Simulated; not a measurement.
# FePt2: further runs on a relaxed guess, part 2 of 3

Aim: for this structure of FePt2, compute bands, density of states and charges, tighten the relaxation and test it by its phonons.

DFT PBE, scalar-relativistic, plane waves, PAW.

## 3. The same system, input altered

File input.yaml:

```yaml
crystal:
  lattice:
    - [2.53305315, 0.0, 0.0]
    - [-1.26652657, 2.19368837, 0.0]
    - [0.0, 0.0, 2.3524947]
  atoms:
    - { symbol: Fe, position: [0.6666666667, 0.3333333333, 0.5], spin: 3.45 }
    - { symbol: Fe, position: [0.3333333333, 0.6666666667, 0.5], spin: 3.45 }
    - { symbol: Pt, position: [0.6592927785, 0.0, 0.0], spin: 0.42 }
    - { symbol: Pt, position: [0.3407072215, 0.3407072215, 0.0], spin: 0.42 }
    - { symbol: Pt, position: [0.0, 0.6592927785, 0.0], spin: 0.42 }
    - { symbol: Pt, position: [0.0, 0.0, 0.5], spin: 0.46 }
basis:
  ecutwfc: 420
kpoints:
  mp_grid: { grid: [12, 12, 8] }
hamiltonian:
  xc: pbe
scf:
  occupations: { method: gaussian, width: 0.1 }
  max_iter: 75
output:
  forces: true
  eigenvalues: true
  stress: true
magnetization:
  spin_polarized: true
```

The run is started by

```bash
$ dft run input.yaml --threads 4 --pin off --max-ram 8192MiB --backend cpu --events-out ev --progress --plain --runs-dir out
```

What it wrote:

```text
Warning: RAYON_NUM_THREADS=4 ignored (pool sized by the plan → 4); use --threads N
[... 9 set-up lines as earlier in the session ...]
Crystal: 6 atoms, lattice volume = 13.072 Å³
Basis set: ecut = 420 eV, 253 PW (Γ), exchange–correlation on 36×36×32 points (8 copies of the dense FFT grid, shifted against one another)
Bands: 68, of which v1, the nominal top of the filled ones, is band 52 counted from 1 (51 counted from 0)
[... 1 set-up line as earlier in the session ...]
Space group: P-62m (ITA 189), of the structure as read, at distance tolerance 2.4e-5 Å
Magnetic group: BNS 189.221 (UNI 1451), of the structure as read, at distance tolerance 2.4e-5 Å
k-points: 95 of 1152 (time reversal used)
[... 5 set-up lines as earlier in the session ...]
Initial density: superposition of atomic densities (chi_scale 0.1, normalization cell)
Starting moments: Σ|m| = 8.62 μB on 6 of 6 sites
[... 2 set-up lines as earlier in the session ...]
SCF iter   1: F=—  HF=-56714.290944 eV  |F-HF|=—  |Δ(HF+E_count)|=         —  Δρ=1.04e0 (↑4.73e-1 ↓1.04e0)  dr2=6.20e1  dr2_m=3.43e1  M=0.255 μB ∫|m|=0.288 μB  β_m=0.30  ethr=3.10e-3  ⟨swp⟩=1.0  Hψ=48616  notcnv=0
Mixer restart at iter 1: flushing history
preconditioner: auto → none  [metal: Δε(μ)=0.004 eV  Ē_g=53.539 eV  σ=0.100 eV  W_gap=0.02  n_scr=8 (ndim 8)  ℏωp=82.6 eV  f_vac=0.000  D(μ)=1.01/eV (n_scr^D=8)  sad-step TF]
SCF iter   2: F=—  HF=-57062.626921 eV  |F-HF|=—  |Δ(HF+E_count)|=    3.48e2  Δρ=6.85e-1 (↑3.34e-1 ↓6.85e-1)  dr2=2.40e1  dr2_m=1.69e1  M=0.356 μB ∫|m|=0.356 μB  β_m=0.55  ethr=3.10e-3  ⟨swp⟩=6.8  Hψ=49905  notcnv=0  defer=1668
SCF iter   3: F=—  HF=-57655.673800 eV  |F-HF|=—  |Δ(HF+E_count)|=    5.93e2  Δρ=2.67e-1 (↑1.55e-1 ↓2.67e-1)  dr2=1.12e1  dr2_m=8.24e-1  M=0.062 μB ∫|m|=0.064 μB  β_m=0.63  ethr=3.10e-3  ⟨swp⟩=6.0  Hψ=49577  notcnv=0  defer=1656
SCF iter   4: F=—  HF=-57761.790875 eV  |F-HF|=—  |Δ(HF+E_count)|=    1.06e2  Δρ=4.85e-2 (↑4.85e-2 ↓4.61e-2)  dr2=3.84e-1  dr2_m=1.18e-2  M=0.000 μB ∫|m|=0.005 μB  β_m=0.63  ethr=3.10e-3  ⟨swp⟩=6.7  Hψ=37898  notcnv=0  defer=1625
SCF iter   5: F=—  HF=-57768.102270 eV  |F-HF|=—  |Δ(HF+E_count)|=    6.31e0  Δρ=2.55e-2 (↑2.55e-2 ↓2.16e-2)  dr2=1.17e-1  dr2_m=1.08e-3  M=0.000 μB ∫|m|=0.002 μB  β_m=0.66  ethr=3.69e-4  ⟨swp⟩=4.6  Hψ=36256  notcnv=0  defer=1620
SCF iter   6: F=—  HF=-57770.996350 eV  |F-HF|=—  |Δ(HF+E_count)|=    2.89e0  Δρ=1.62e-2 (↑1.62e-2 ↓1.51e-2)  dr2=7.11e-2  dr2_m=6.21e-5  M=0.001 μB ∫|m|=0.001 μB  β_m=0.76  ethr=1.12e-4  ⟨swp⟩=3.6  Hψ=26857  notcnv=0  defer=1625
SCF iter   7: F=—  HF=-57772.159946 eV  |F-HF|=—  |Δ(HF+E_count)|=    1.16e0  Δρ=8.17e-3 (↑8.08e-3 ↓8.17e-3)  dr2=2.39e-2  dr2_m=2.77e-5  M=0.001 μB ∫|m|=0.001 μB  β_m=0.74  ethr=6.84e-5  ⟨swp⟩=4.4  Hψ=26990  notcnv=0  defer=1635
SCF iter   8: F=—  HF=-57772.308298 eV  |F-HF|=—  |Δ(HF+E_count)|=   1.48e-1  Δρ=2.29e-3 (↑2.18e-3 ↓2.29e-3)  dr2=2.08e-3  dr2_m=6.62e-6  M=0.000 μB ∫|m|=0.000 μB  β_m=0.72  ethr=2.30e-5  ⟨swp⟩=3.6  Hψ=27571  notcnv=0  defer=1634
SCF iter   9: F=—  HF=-57772.317537 eV  |F-HF|=—  |Δ(HF+E_count)|=   9.24e-3  Δρ=4.56e-4 (↑4.33e-4 ↓4.56e-4)  dr2=2.37e-5  dr2_m=3.42e-7  M=0.000 μB ∫|m|=0.000 μB  β_m=0.86  ethr=2.00e-6  ⟨swp⟩=5.6  Hψ=33730  notcnv=0  defer=1634
SCF iter  10: F=—  HF=-57772.317454 eV  |F-HF|=—  |Δ(HF+E_count)|=   8.35e-5  Δρ=5.52e-4 (↑5.49e-4 ↓5.52e-4)  dr2=9.96e-5  dr2_m=1.90e-8  M=0.000 μB ∫|m|=0.000 μB  β_m=0.86  ethr=2.28e-8  ⟨swp⟩=9.8  Hψ=50249  notcnv=13  defer=1634
SCF iter  11: F=—  HF=-57772.317932 eV  |F-HF|=—  |Δ(HF+E_count)|=   4.78e-4  Δρ=5.44e-5 (↑5.44e-5 ↓4.99e-5)  dr2=7.94e-7  dr2_m=1.42e-9  M=-0.000 μB ∫|m|=0.000 μB  β_m=0.93  ethr=2.28e-8  ⟨swp⟩=5.6  Hψ=33463  notcnv=3  defer=1634
SCF iter  12: F=—  HF=-57772.317947 eV  |F-HF|=—  |Δ(HF+E_count)|=   1.50e-5  Δρ=2.26e-5 (↑2.11e-5 ↓2.26e-5)  dr2=1.06e-7  dr2_m=1.27e-10  M=-0.000 μB ∫|m|=0.000 μB  β_m=0.81  ethr=7.64e-10  ⟨swp⟩=11.0  Hψ=48717  notcnv=0  defer=1634
SCF iter  13: F=—  HF=-57772.317947 eV  |F-HF|=—  |Δ(HF+E_count)|=   3.34e-7  Δρ=7.02e-6 (↑6.51e-6 ↓7.02e-6)  dr2=1.30e-8  dr2_m=1.43e-11  M=-0.000 μB ∫|m|=0.000 μB  β_m=0.85  ethr=1.02e-10  ⟨swp⟩=7.0  Hψ=30423  notcnv=7  defer=1634
SCF iter  14: F=-57772.317948 eV  HF=-57772.317948 eV  |F-HF|=1.86e-9  |Δ(HF+E_count)|=   4.39e-8  Δρ=2.04e-6 (↑2.04e-6 ↓2.03e-6)  dr2=1.87e-9  dr2_m=1.03e-12  M=-0.000 μB ∫|m|=0.000 μB  ethr=1.25e-11  ⟨swp⟩=24.1  Hψ=150861  notcnv=0
Error: refused after 14 iterations: one_centre_occupation = 2.74e0 (threshold 2.00e0); read on the Pt atom at site 5 (counted from 0), in its partial waves of l = 1. The loop had accepted its state. The figure is how many electrons the atom's PAW partial-wave expansion lays in one spin orbital inside its sphere. Of a state that the partial waves describe, at an atom whose sphere does not reach far into another's, it is at most what a level can hold: about one, and more with the corrected tetrahedra; the threshold leaves room over one. Most likely the run has filled a ghost state, a level that the dataset's projectors bind and the atom lacks (a dataset that is sound under one functional can have one under another), or spheres, of atoms or of an atom and its images, overlap so deeply that the expansion counts electrons twice. The SCF's residuals do not see that, and the energy, the forces and the levels can be wrong by many eV: no result is given. To try: another dataset for the element (`hamiltonian.pseudopotentials`: `source: dft` if the run read another table, another `kind`, or another file under `paw`); where atoms stand so close that spheres overlap deeply, one of a smaller sphere or a norm-conserving one, and a check of the cell and the positions; where they do not, in a run that starts from atoms and not from what this one saved, a damped mixing, which may end on a state that leaves the ghost empty: `scf.mixing.preconditioner: none` with `scf.mixing.beta` at its default or smaller; at another step of the mixing, smaller or larger, or under a restart policy an SCF can converge to a state of higher free energy: the input reference at `scf.mixing.restart` says how to compare two converged runs, both of this deck on this dataset (the refused run is not one); this check reads filled levels alone, so hold a damped run's empty levels and gap against another dataset's. If no spheres overlap deeply and the dataset is of this program's library, report it, with the deck
```

It took 40 s on 4 threads of Intel Xeon at 2.50GHz (Skylake/Cascade Lake), shared host; peak memory 0.58 GiB.

## 4. What went wrong

The SCF settled after 14 cycles, but the program rejected the state: the PAW expansion on Pt puts 2.74 electrons into one spin orbital, where Pauli's rule allows one and the program refuses over 2. Such a state lies outside what the potentials can describe, so there is no result.

A unit slip has squeezed all distances to about half. The shortest distance in the input is 1.44 Å, between atoms 1 (Fe) and 3 (Pt).

Fix: remove the wrong conversion.

## 5. Relaxing to 0.001 eV/Å, on the response runs' mesh and smearing

File input.yaml:

```yaml
crystal:
  lattice:
    - [4.7867786133, 0.0, 0.0]
    - [-2.3933893066, 4.1454718814, 0.0]
    - [0.0, 0.0, 4.4455724736]
  atoms:
    - { symbol: Fe, position: [0.6666666667, 0.3333333333, 0.5], spin: 3.45 }
    - { symbol: Fe, position: [0.3333333333, 0.6666666667, 0.5], spin: 3.45 }
    - { symbol: Pt, position: [0.6592927785, 0.0, 0.0], spin: 0.42 }
    - { symbol: Pt, position: [0.3407072215, 0.3407072215, 0.0], spin: 0.42 }
    - { symbol: Pt, position: [0.0, 0.6592927785, 0.0], spin: 0.42 }
    - { symbol: Pt, position: [0.0, 0.0, 0.5], spin: 0.46 }
basis:
  ecutwfc: 420
kpoints:
  mp_grid: { grid: [12, 12, 8] }
hamiltonian:
  xc: pbe
scf:
  occupations: { method: gaussian, width: 0.2 }
output:
  forces: true
  stress: true
  eigenvalues: true
  populations: true
magnetization:
  spin_polarized: true
relax:
  adjacent_minimum: "off"
  f_tol: 0.001
  max_steps: 60
  cell: { stress_tol: 0.01 }
```

The run is started by

```bash
$ dft run input.yaml --threads 4 --pin off --max-ram 8192MiB --backend cpu --events-out ev --progress --plain --runs-dir out
```

What it wrote:

```text
Warning: RAYON_NUM_THREADS=4 ignored (pool sized by the plan → 4); use --threads N
[... 9 set-up lines as earlier in the session ...]
Crystal: 6 atoms, lattice volume = 88.216 Å³
Basis set: ecut = 420 eV, 1701 PW (Γ), exchange–correlation on 64×64×60 points (8 copies of the dense FFT grid, shifted against one another)
Bands: 68, of which v1, the nominal top of the filled ones, is band 52 counted from 1 (51 counted from 0)
[... 2 set-up lines as earlier in the session ...]
Magnetic group: BNS 189.221 (UNI 1451), of the structure as read, at distance tolerance 4.5e-5 Å
k-points: 95 of 1152 (time reversal used)
[... 6 set-up lines as earlier in the session ...]
Starting moments: Σ|m| = 8.62 μB on 6 of 6 sites
[... 2 set-up lines as earlier in the session ...]
SCF iter   1: F=—  HF=-59053.971008 eV  |F-HF|=—  |Δ(HF+E_count)|=         —  Δρ=4.53e-2 (↑3.69e-2 ↓4.53e-2)  dr2=7.08e0  dr2_m=1.11e-1  M=7.725 μB ∫|m|=7.892 μB  β_m=0.30  ethr=3.10e-3  ⟨swp⟩=5.7  Hψ=41086  notcnv=0  defer=64
Mixer restart at iter 1: flushing history
preconditioner: auto → Kerker (q_TF=auto, 2.804 Å⁻¹)  [metal: Δε(μ)=0.001 eV  Ē_g=9.165 eV  σ=0.200 eV  W_gap=0.00  n_scr=26 (ndim 8)  ℏωp=29.6 eV  f_vac=0.000  D(μ)=3.75/eV (n_scr^D=26)]
spin=Collinear: Kerker preconditioning applied to the charge; magnetization (m = ρ↑ − ρ↓) channel mixes plain (no charge-response kernel on spin).
SCF iter   2: F=—  HF=-59053.899249 eV  |F-HF|=—  |Δ(HF+E_count)|=   7.18e-2  Δρ=3.27e-2 (↑2.63e-2 ↓3.27e-2)  dr2=4.11e0  dr2_m=5.09e-2  M=7.650 μB ∫|m|=7.873 μB  β_m=0.65  ethr=3.10e-3  ⟨swp⟩=2.0  Hψ=16479  notcnv=0  defer=1293
SCF iter   3: F=—  HF=-59053.997750 eV  |F-HF|=—  |Δ(HF+E_count)|=   9.85e-2  Δρ=1.08e-2 (↑1.08e-2 ↓6.66e-3)  dr2=1.77e-1  dr2_m=1.04e-2  M=7.519 μB ∫|m|=7.905 μB  β_m=0.71  ethr=3.10e-3  ⟨swp⟩=2.2  Hψ=20056  notcnv=0  defer=1293
SCF iter   4: F=—  HF=-59053.992185 eV  |F-HF|=—  |Δ(HF+E_count)|=         —  Δρ=5.62e-3 (↑5.62e-3 ↓4.93e-3)  dr2=1.32e-1  dr2_m=1.56e-3  M=7.561 μB ∫|m|=7.961 μB  β_m=0.71  ethr=1.71e-4  ⟨swp⟩=2.0  Hψ=24365  notcnv=0  defer=1287
Mixer restart at iter 4: flushing history
SCF iter   5: F=—  HF=-59053.970530 eV  |F-HF|=—  |Δ(HF+E_count)|=   2.17e-2  Δρ=7.57e-3 (↑5.29e-3 ↓7.57e-3)  dr2=8.64e-2  dr2_m=2.09e-3  M=7.623 μB ∫|m|=8.034 μB  β_m=0.54  ethr=1.27e-4  ⟨swp⟩=2.0  Hψ=22283  notcnv=0  defer=1246
SCF iter   6: F=—  HF=-59053.971723 eV  |F-HF|=—  |Δ(HF+E_count)|=   1.19e-3  Δρ=2.79e-3 (↑1.42e-3 ↓2.79e-3)  dr2=6.81e-3  dr2_m=1.78e-3  M=7.614 μB ∫|m|=8.026 μB  β_m=0.78  ethr=8.31e-5  ⟨swp⟩=2.0  Hψ=23324  notcnv=0  defer=1290
SCF iter   7: F=—  HF=-59053.981164 eV  |F-HF|=—  |Δ(HF+E_count)|=   9.44e-3  Δρ=2.08e-3 (↑4.03e-4 ↓2.08e-3)  dr2=6.92e-3  dr2_m=6.38e-4  M=7.639 μB ∫|m|=8.058 μB  β_m=0.89  ethr=6.55e-6  ⟨swp⟩=2.1  Hψ=20452  notcnv=0  defer=1302
SCF iter   8: F=—  HF=-59053.980870 eV  |F-HF|=—  |Δ(HF+E_count)|=   2.93e-4  Δρ=2.67e-4 (↑1.62e-4 ↓2.67e-4)  dr2=1.21e-4  dr2_m=7.03e-6  M=7.630 μB ∫|m|=8.049 μB  β_m=0.94  ethr=6.55e-6  ⟨swp⟩=2.0  Hψ=14866  notcnv=0  defer=1302
SCF iter   9: F=—  HF=-59053.980905 eV  |F-HF|=—  |Δ(HF+E_count)|=   3.42e-5  Δρ=1.48e-4 (↑7.07e-5 ↓1.48e-4)  dr2=3.85e-5  dr2_m=1.53e-6  M=7.630 μB ∫|m|=8.050 μB  β_m=0.97  ethr=1.17e-7  ⟨swp⟩=1.9  Hψ=16369  notcnv=0  defer=1302
SCF iter  10: F=—  HF=-59053.980914 eV  |F-HF|=—  |Δ(HF+E_count)|=   9.51e-6  Δρ=4.38e-5 (↑8.62e-6 ↓4.38e-5)  dr2=2.47e-6  dr2_m=2.98e-7  M=7.631 μB ∫|m|=8.051 μB  β_m=0.99  ethr=3.70e-8  ⟨swp⟩=2.0  Hψ=15096  notcnv=0  defer=1302
SCF iter  11: F=—  HF=-59053.980914 eV  |F-HF|=—  |Δ(HF+E_count)|=   6.47e-8  Δρ=3.36e-6 (↑3.36e-6 ↓1.96e-6)  dr2=2.07e-8  dr2_m=8.63e-10  M=7.631 μB ∫|m|=8.050 μB  β_m=0.99  ethr=2.38e-9  ⟨swp⟩=2.0  Hψ=15588  notcnv=0  defer=1302
SCF iter  12: F=—  HF=-59053.980914 eV  |F-HF|=—  |Δ(HF+E_count)|=   2.15e-9  Δρ=8.06e-6 (↑1.55e-6 ↓8.06e-6)  dr2=1.12e-7  dr2_m=1.02e-8  M=7.631 μB ∫|m|=8.050 μB  β_m=1.00  ethr=1.99e-11  ⟨swp⟩=2.0  Hψ=18172  notcnv=0  defer=1302
SCF iter  13: F=-59053.980914 eV  HF=-59053.980914 eV  |F-HF|=2.89e-8  |Δ(HF+E_count)|=   5.06e-9  Δρ=4.33e-6 (↑8.23e-7 ↓4.33e-6)  dr2=3.14e-8  dr2_m=2.66e-9  M=7.631 μB ∫|m|=8.050 μB  ethr=1.99e-11  ⟨swp⟩=7.0  Hψ=44402  notcnv=0
SCF 1 converged in 13 iterations: F = -59053.980914 eV  dr2 = 3.14e-8
relax step   1: F+E_penalty+E_count = -59053.98091414 eV  Δ(F+E_penalty+E_count) = +0.000e0 eV  max|allowed force component| = 1.901e-2 eV/Å  Δτ_max = 0.0000 Å  P = +0.090 GPa  Ω = 88.216 Å³  (13 SCF iters, dr2 threshold 1.00e-7 eV, accepted)
[... 17 lines left out ...]
relax step   2: F+E_penalty+E_count = -59053.98091033 eV  Δ(F+E_penalty+E_count) = +3.814e-6 eV  max|allowed force component| = 1.075e-2 eV/Å  Δτ_max = 0.0019 Å  P = -0.068 GPa  Ω = 88.281 Å³  energy of the carried Pulay correction = -3.230e-5 eV  (9 SCF iters, dr2 threshold 2.26e-8 eV, accepted)
[... 12 lines left out ...]
relax step   3: F+E_penalty+E_count = -59053.98094321 eV  Δ(F+E_penalty+E_count) = -3.288e-5 eV  max|allowed force component| = 8.938e-5 eV/Å  Δτ_max = 0.0006 Å  P = +0.001 GPa  Ω = 88.253 Å³  energy of the carried Pulay correction = -1.817e-5 eV  (8 SCF iters, dr2 threshold 2.05e-8 eV, accepted)
[... 9 lines left out ...]
relax step   4: F+E_penalty+E_count = -59053.98094327 eV  Δ(F+E_penalty+E_count) = -6.840e-8 eV  max|allowed force component| = 1.453e-4 eV/Å  Δτ_max = 0.0000 Å  P = +0.000 GPa  Ω = 88.253 Å³  energy of the carried Pulay correction = -1.831e-5 eV  (6 SCF iters, dr2 threshold 3.07e-10 eV, accepted)
[... 12 lines left out ...]
relax step   5: F+E_penalty+E_count = -59053.98095558 eV  Δ(F+E_penalty+E_count) = -1.231e-5 eV  max|allowed force component| = 1.469e-4 eV/Å  Δτ_max = 0.0000 Å  P = +0.000 GPa  Ω = 88.253 Å³  stress off target by 3.09e-3 GPa  SCF on the basis re-selected at this cell (its energy is not comparable with the rows above)  (8 SCF iters)
basis re-selected at this cell: Δ(F+E_penalty+E_count) = -1.231e-5 eV, ΔP = +0.000 GPa vs the last step (what re-selecting the basis moved, of the pressure what is left beyond the Pulay correction that the steps carried, after the strain that the cell walked since its last selection, with what the two solves' SCF thresholds leave and, on support functions, any second-order correction that the steps lacked; it is no measure of the basis error at this ecutwfc). This SCF's stress stands 3.09e-3 GPa from its target on what of the cell is left free (relax.cell.stress_tol is 1.00e-2 GPa) and its largest allowed force component is 1.47e-4 eV/Å (relax.f_tol is 1.00e-3 eV/Å): within both
SCF converged after 8 iterations
Magnetization: 7.6309 μB (55.8154 up, 48.1846 down)
Absolute magnetization: 8.0520 μB (∫|ρ↑−ρ↓|, with the PAW one-centre terms)
Spin contamination: 0.2408 ħ² per cell (⟨S²⟩ above its minimum at these occupations)
Per-site moments (μB) at R_I (Å): [(3.1314182762000033, 1.1248977968287968), (3.131418276200003, 1.1248977968287965), (0.36684512438904743, 1.1248977968287965), (0.36684512438904676, 1.1248977968287968), (0.3668451243890471, 1.1248977968287965), (0.4166439056841448, 1.1371464033221066)]
Free energy (F): -59053.980956 eV
Harris-Foulkes:  -59053.980956 eV  (|F-HF|=4.37e-11)
Internal energy: -59053.899240 eV  (E = F + TS)
E sigma→0 (E₀):  -59053.940098 eV
Entropy (-TS):   -0.081716 eV (-13.619 meV/atom)
Fermi energy:    20.808453 eV
--- Per-component energies (eV) ---
  E_band       = -1071.991202
  E_kinetic    = 3239.189075
  E_local      = -10486.460969  (includes V_loc(G=0)·N_el)
  E_nonlocal   = 1245.563008
  E_hartree    = 4099.685044
  E_xc         = -1280.129623
  E_vxc        = -1511.194058  (∫ρ·V_xc dr)
  E_paw        = -40553.044634  (= ΣΔE_a)
  E_vpaw       = -1758.460985  (= ΣTr[D̂ρ^β])
  E_aug_tail   = 0.002534  (compensation charges beyond the density's cutoff)
  E_ewald      = -15318.703675
  E_smearing   = -0.081716  (= −TS)
  E_closure    = 0.000000  (closes the sum)
  Σ components = -59053.980956   (vs F -59053.980956, Δ=0.00e0)
--- Forces (eV/Å), atoms counted from 1 ---
  atom   1  Fe    -0.00000000     0.00000000     0.00000000
  atom   2  Fe     0.00000000    -0.00000000    -0.00000000
  atom   3  Pt     0.00014690    -0.00000000     0.00000000
  atom   4  Pt    -0.00007345    -0.00012722     0.00000000
  atom   5  Pt    -0.00007345     0.00012722     0.00000000
  atom   6  Pt    -0.00000000     0.00000000    -0.00000000
  max |Σ_I F_I| component: 3.70e-17 eV/Å
--- Stress (GPa, compression-positive) ---
       -0.001385       0.000000      -0.000000
        0.000000      -0.001385       0.000000
       -0.000000       0.000000       0.003088
  P = ⅓ Tr σ = 0.0001 GPa (0.001 kbar)
--- Band table (eV; the first three rows and the last of 190) ---
  k-point 0 ↑: bands = ["-77.9020", "-77.8748", "-77.8748", "-77.6463", "-68.2800", "-68.2695", "-34.4044", "-34.3869", "-34.2980", "-34.2980", "-34.2460", "-34.2460", "-32.2679", "-32.2429", "-32.2429", "-32.2108", "-32.1936", "-32.0693", "-32.0693", "-31.9772", "-31.9772", "-31.8721", "-31.8721", "-31.8637", "11.0606", "14.0795", "15.1489", "15.1489", "15.4658", "15.7368", "15.7368", "15.9464", "16.3981", "16.3981", "16.5108", "16.8256", "17.1013", "17.1013", "17.3575", "17.3575", "17.3598", "17.8449", "17.8449", "18.1335", "18.1335", "18.2551", "18.2551", "19.1254", "19.6326", "19.6326", "19.7563", "19.7563", "19.7931", "20.0991", "20.0991", "20.3343", "24.1682", "24.1682", "24.8930", "25.0303", "25.3646", "25.3646", "26.6892", "31.8541", "31.8541", "32.1395", "32.1395", "32.5112"]
[... 3 lines left out ...]
--- Relaxed structure (4 steps of the walk, 4 accepted, 1 SCFs on fresh bases) ---
  F+E_penalty+E_count = -59053.98095558 eV   max|allowed force component| = 1.469e-4 eV/Å   (the final SCF, on the basis selected at the relaxed cell)
  cell:  # Å, volume = 88.2528 Å³
    - [4.787133371377991, -2.8869687205247598e-11, -3.0877664731887576e-20]
    - [-2.393566685663994, 4.145779110932021, 1.5438832365782287e-20]
    - [-2.8676675374100695e-20, -2.5644362865115922e-34, 4.446792782184837]
  atoms:
    - { symbol: Fe, position: [0.6666666666666667, 0.33333333333333337, 0.5000000000000001] }
    - { symbol: Fe, position: [0.33333333333333337, 0.6666666666666669, 0.5000000000000001] }
    - { symbol: Pt, position: [0.6595612621307634, 9.986061204657567e-21, -5.3492443787670814e-21] }
    - { symbol: Pt, position: [0.34043873786923656, 0.34043873786923656, 2.6746221894114373e-21] }
    - { symbol: Pt, position: [5.551115123125783e-17, 0.6595612621307635, 2.6746221893555568e-21] }
    - { symbol: Pt, position: [-1.5368692385837677e-20, -4.341954461270041e-21, 0.5000000000000001] }
--- Löwdin populations: 6 sites ---
  site symbol       q [e]    m [muB]
     0     Fe     15.5097     3.1281
     1     Fe     15.5097     3.1281
     2     Pt     17.9570     0.3875
     3     Pt     17.9570     0.3875
     4     Pt     17.9570     0.3875
     5     Pt     18.0419     0.4170
  spilling = 0.010268 (of n_electrons = 104.000000)
```

It took 5.2 min on 4 threads of Intel Xeon at 2.50GHz (Skylake/Cascade Lake), shared host; peak memory 1.1 GiB.

Step by step:

```csv
step,energy from step 1 (eV/cell),largest force component (eV/Å),pressure (GPa),volume (Å³)
1,0.0000,0.0190,0.09,88.22
2,0.0000,0.0107,-0.07,88.28
3,0.0000,0.0001,0.00,88.25
4,0.0000,0.0001,0.00,88.25
5,0.0000,0.0001,0.00,88.25
```

Step 1 is the start. Step 5 repeats the geometry before it on a plane-wave basis chosen anew for that cell, so its energy need not be comparable with the rows above.

|  | before | after | change |
| --- | --- | --- | --- |
| a (Å) | 4.787 | 4.787 | 0.0 % |
| b (Å) | 4.787 | 4.787 | 0.0 % |
| c (Å) | 4.446 | 4.447 | 0.0 % |
| volume (Å³/atom) | 14.70 | 14.71 | 0.0 % |
| shortest distance (Å) | 2.726 | 2.727 | 0.0 % |
| space group (0.01 Å) | P-62m | P-62m | same |

The run keeps the 12 symmetry operations of the start, so it could not have lowered the symmetry.

Site by site:

```csv
atom,moment in the atom's sphere (μB),Löwdin electrons
Fe1,3.13,15.51
Fe2,3.13,15.51
Pt3,0.37,17.96
Pt4,0.37,17.96
Pt5,0.37,17.96
Pt6,0.42,18.04
```

The Löwdin counts miss 1.07 of the 104 electrons, which the atomic orbitals do not span, so they are no charges.

## 6. A run with other settings

File input.yaml:

```yaml
crystal:
  lattice:
    - [4.7871333714, 0.0, 0.0]
    - [-2.3935666857, 4.1457791109, 0.0]
    - [0.0, 0.0, 4.4467927822]
  atoms:
    - { symbol: Fe, position: [0.6666666667, 0.3333333333, 0.5], spin: 3.45 }
    - { symbol: Fe, position: [0.3333333333, 0.6666666667, 0.5], spin: 3.45 }
    - { symbol: Pt, position: [0.6595612621, 0.0, 0.0], spin: 0.42 }
    - { symbol: Pt, position: [0.3404387379, 0.3404387379, 0.0], spin: 0.42 }
    - { symbol: Pt, position: [0.0, 0.6595612621, 0.0], spin: 0.42 }
    - { symbol: Pt, position: [0.0, 0.0, 0.5], spin: 0.46 }
basis:
  ecutwfc: 420
kpoints:
  mp_grid: { grid: [12, 12, 8] }
hamiltonian:
  xc: pbe
  hubbard: { sites: [{ species: Pt, l: f, u_eff: 4.0 }] }
scf:
  occupations: { method: gaussian, width: 0.2 }
  max_iter: 50
output:
  forces: true
  eigenvalues: true
  stress: true
magnetization:
  spin_polarized: true
```

The run is started by

```bash
$ dft run input.yaml --threads 4 --pin off --max-ram 8192MiB --backend cpu --events-out ev --progress --plain --runs-dir out
```

What it wrote:

```text
Error: inconsistent input (hamiltonian.hubbard.sites[].l, hamiltonian.hubbard.sites[].shell): hamiltonian.hubbard: the Pt pseudopotential carries no l=3 pseudo-atomic shell — pick an l its table provides
```

Wall time 0.29 s (4 threads of Intel Xeon at 2.50GHz (Skylake/Cascade Lake), shared host); peak memory 0.093 GiB.

(Continued in part 3 of 3.)
